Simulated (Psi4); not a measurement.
# r2SCAN/def2-TZVPPD (core potential) run of LiI (SMILES [Li][I])

Aim: the energy change on altering one bond length of LiI at r2SCAN/def2-TZVPPD (core potential), from 2 runs. 

The results are computed with Psi4 1.11.

6 further runs of the same task are left out: 5 that didn't finish, 1 set aside as unsound or not needed.

## Step 1: Starting point

LiI: 2 atoms, total charge 0, spin state singlet. As SMILES, `[Li][I]`. Geometry: the measured bond length.

Bond lengths: Li1–I2 2.392 Å.

## Step 2: A single-point energy at r2SCAN/def2-TZVPPD (core potential)

ili.xyz reads:

```xyz
2
ILi
Li     0.000000     0.000000     0.000000
I      0.000000     0.000000     2.391924
```

ili_ase.py reads:

```python
import numpy as np
from ase.calculators.psi4 import Psi4
from ase.io import read

atoms = read('ili.xyz')
calc = Psi4(atoms=atoms, method='r2scan', basis='def2-TZVPPD', memory='1600MB', num_threads=1, charge=0, multiplicity=1, label='calc', reference='rks')
calc.psi4.set_options({'puream': True, 'e_convergence': 1e-09, 'd_convergence': 1e-08, 'scf_type': 'pk', 'dft_radial_points': 99, 'dft_spherical_points': 590})
atoms.calc = calc

print(f'energy: {atoms.get_potential_energy():.6f} eV')
```

Command:

```
$ python ili_ase.py
```

calc.dat:

```text
[...]
    !!!  WARNING: ECP capability is in beta. Please check occupations closely.  !!!
[...]
  Running in c1 symmetry.
[...]
  Nuclear repulsion =   16.592622006489336
[...]
  Multiplicity = 1
[...]
  Nalpha       = 14
  Nbeta        = 14
[...]
    Number of basis functions: 81
[...]
   @RKS iter   1:  -304.83291693764198   -1.81150e+00   1.38265e-02 DIIS/ADIIS
[...]
   @RKS iter  12:  -305.41293458073329   -9.66338e-13   1.85915e-09 DIIS
[...]
    Orbital Energies [Eh]
    ---------------------
    Doubly Occupied:
       1A     -6.712739     2A     -4.726914     3A     -4.725408
       4A     -4.725408     5A     -1.982307     6A     -1.779504
       7A     -1.778603     8A     -1.778603     9A     -1.777156
      10A     -1.777155    11A     -0.587411    12A     -0.229116
      13A     -0.203015    14A     -0.203015
[...]
  @RKS Final Energy:  -305.41293458073329
   => Energetics <=
    Nuclear Repulsion Energy =             16.5926220064893357
    One-Electron Energy =                -562.7751350491225821
    Two-Electron Energy =                 265.0415760671007774
    DFT Exchange-Correlation Energy =     -24.2719976052008697
    Empirical Dispersion Energy =           0.0000000000000000
    VV10 Nonlocal Energy =                  0.0000000000000000
    Total Energy =                       -305.4129345807332925
[...]
 Multipole Moments:
 ------------------------------------------------------------------------------------
     Multipole            Electronic (a.u.)      Nuclear  (a.u.)        Total (a.u.)
 ------------------------------------------------------------------------------------
 L = 1.  Multiply by 2.5417464519 to convert [e a0] to [Debye]
 Dipole X            :         -0.0000000            0.0000000           -0.0000000
 Dipole Y            :          0.0000000            0.0000000            0.0000000
 Dipole Z            :          4.0493080           -6.9297315           -2.8804235
 Magnitude           :                                                    2.8804235
[...]
```

On the terminal:

```text
energy: -8310.709260 eV
```

Run time: 8.7 s. Hardware: 1 thread of Intel Xeon Platinum 8488C (Sapphire Rapids), shared host; peak memory 0.84 GiB.

## Step 3: The distorted shape: energy and gradient at r2SCAN/def2-TZVPPD (core potential)

ili.json reads:

```json
{
 "schema_name": "qcschema_input",
 "schema_version": 1,
 "molecule": {
  "schema_name": "qcschema_molecule",
  "schema_version": 2,
  "symbols": ["Li", "I"],
  "geometry": [0.0, 0.0, -3.61613456, 0.0, 0.0, 4.52008127],
  "molecular_charge": 0,
  "molecular_multiplicity": 1,
  "fix_symmetry": "c1"
 },
 "driver": "gradient",
 "model": {
  "method": "r2scan",
  "basis": "def2-TZVPPD"
 },
 "keywords": {
  "puream": true,
  "e_convergence": 1e-09,
  "d_convergence": 1e-08,
  "scf_type": "pk",
  "dft_radial_points": 99,
  "dft_spherical_points": 590,
  "scf_properties": ["QUADRUPOLE", "WIBERG_LOWDIN_INDICES", "MAYER_INDICES"]
 }
}
```

Command:

```
$ psi4 --qcschema ili.json -n 1 --memory 1600MB
```

stdout:

```text
[...]
    !!!  WARNING: ECP capability is in beta. Please check occupations closely.  !!!
[...]
  Running in c1 symmetry.
[...]
  Nuclear repulsion =    9.218044551308319
[...]
  Multiplicity = 1
[...]
  Nalpha       = 14
  Nbeta        = 14
[...]
    Number of basis functions: 81
[...]
   @RKS iter   1:  -304.70923574000579   -1.73595e+00   1.39252e-02 DIIS/ADIIS
[...]
   @RKS iter  15:  -305.33396677984848   -1.30740e-12   1.06437e-09 DIIS
[...]
    Orbital Energies [Eh]
    ---------------------
    Doubly Occupied:
       1A     -6.667563     2A     -4.683608     3A     -4.679211
       4A     -4.679211     5A     -2.100986     6A     -1.734971
       7A     -1.733812     8A     -1.733812     9A     -1.730305
      10A     -1.730304    11A     -0.533315    12A     -0.165728
      13A     -0.151267    14A     -0.151267
[...]
  @RKS Final Energy:  -305.33396677984848
   => Energetics <=
    Nuclear Repulsion Energy =              9.2180445513083189
    One-Electron Energy =                -548.9394707091502141
    Two-Electron Energy =                 258.5830459431418831
    DFT Exchange-Correlation Energy =     -24.1955865651485347
    Empirical Dispersion Energy =           0.0000000000000000
    VV10 Nonlocal Energy =                  0.0000000000000000
    Total Energy =                       -305.3339667798484811
[...]
 Multipole Moments:
 ------------------------------------------------------------------------------------
     Multipole            Electronic (a.u.)      Nuclear  (a.u.)        Total (a.u.)
 ------------------------------------------------------------------------------------
 L = 1.  Multiply by 2.5417464519 to convert [e a0] to [Debye]
 Dipole X            :         -0.0000000            0.0000000           -0.0000000
 Dipole Y            :         -0.0000001            0.0000000           -0.0000001
 Dipole Z            :          6.3766517          -12.4736233           -6.0969716
 Magnitude           :                                                    6.0969716
 L = 2.  Multiply by 1.3450342976 to convert [e a0^2] to [Debye ang]
 Quadrupole XX       :        -25.1976775            0.0000000          -25.1976775
 Quadrupole XY       :         -0.0000000            0.0000000           -0.0000000
[...]
  -Total Gradient:
     Atom            X                  Y                   Z
    ------   -----------------  -----------------  -----------------
       1       -0.000000000041    -0.000000000033    -0.017980811920
       2        0.000000000053     0.000000000063     0.018115827104
[...]
```

The result, in JSON:

```text
{
 "driver": "gradient",
 "model": {
  "method": "r2scan",
  "basis": "def2-TZVPPD"
 },
 "success": true,
 "return_result": [-4.055336913646467e-11, -3.2837569225556565e-11, -0.01798081192003126, 5.314895471779724e-11, 6.305566357908053e-11, 0.0181158271043835],
 "properties": {
  "calcinfo_nbasis": 81,
  "calcinfo_nmo": 81,
  "calcinfo_nalpha": 14,
  "calcinfo_nbeta": 14,
  "calcinfo_natom": 2,
  "nuclear_repulsion_energy": 9.218044551308319,
  "return_energy": -305.3339667798485,
  "return_gradient": [-4.055336913646467e-11, -3.2837569225556565e-11, -0.01798081192003126, 5.314895471779724e-11, 6.305566357908053e-11, 0.0181158271043835],
  "scf_one_electron_energy": -548.9394707091502,
  "scf_two_electron_energy": 258.5830459431419,
  "scf_xc_energy": -24.195586565148535,
  "scf_dipole_moment": [-1.8675699489431566e-08, -9.547517497477242e-08, -6.096971641927821],
  "scf_total_energy": -305.3339667798485,
  "scf_total_gradient": [-4.055336913646467e-11, -3.2837569225556565e-11, -0.01798081192003126, 5.314895471779724e-11, 6.305566357908053e-11, 0.0181158271043835],
  "scf_iterations": 15
 }
}
```

Run time: 13 s. Hardware: 1 thread of Intel Xeon Platinum 8488C (Sapphire Rapids), shared host; peak memory 0.77 GiB.

## Step 4: Summary of results

At r2SCAN/def2-TZVPPD (core potential):

| quantity | value |
| --- | --- |
| first shape: total energy | -305.41293 Eh |
| first shape: dipole moment | 7.32 D |
| first shape: HOMO energy | -5.52 eV |
| first shape: LUMO energy | -1.24 eV |
| first shape: HOMO–LUMO gap | 4.29 eV |
| distorted shape: total energy | -305.33397 Eh |
| distorted shape: dipole moment | 15.50 D |
| distorted shape: HOMO energy | -4.12 eV |
| distorted shape: LUMO energy | -3.08 eV |
| distorted shape: HOMO–LUMO gap | 1.04 eV |
| distorted shape: largest force on an atom | 0.932 eV/Å |
| energy change with the Li1–I2 bond stretched from 2.392 to 4.306 Å | 2.149 eV |

In words: With the Li1–I2 bond stretched from 2.392 to 4.306 Å the energy rises by 2.15 eV (50 kcal/mol). The first shape isn't relaxed at this level, so the change isn't measured from a minimum.
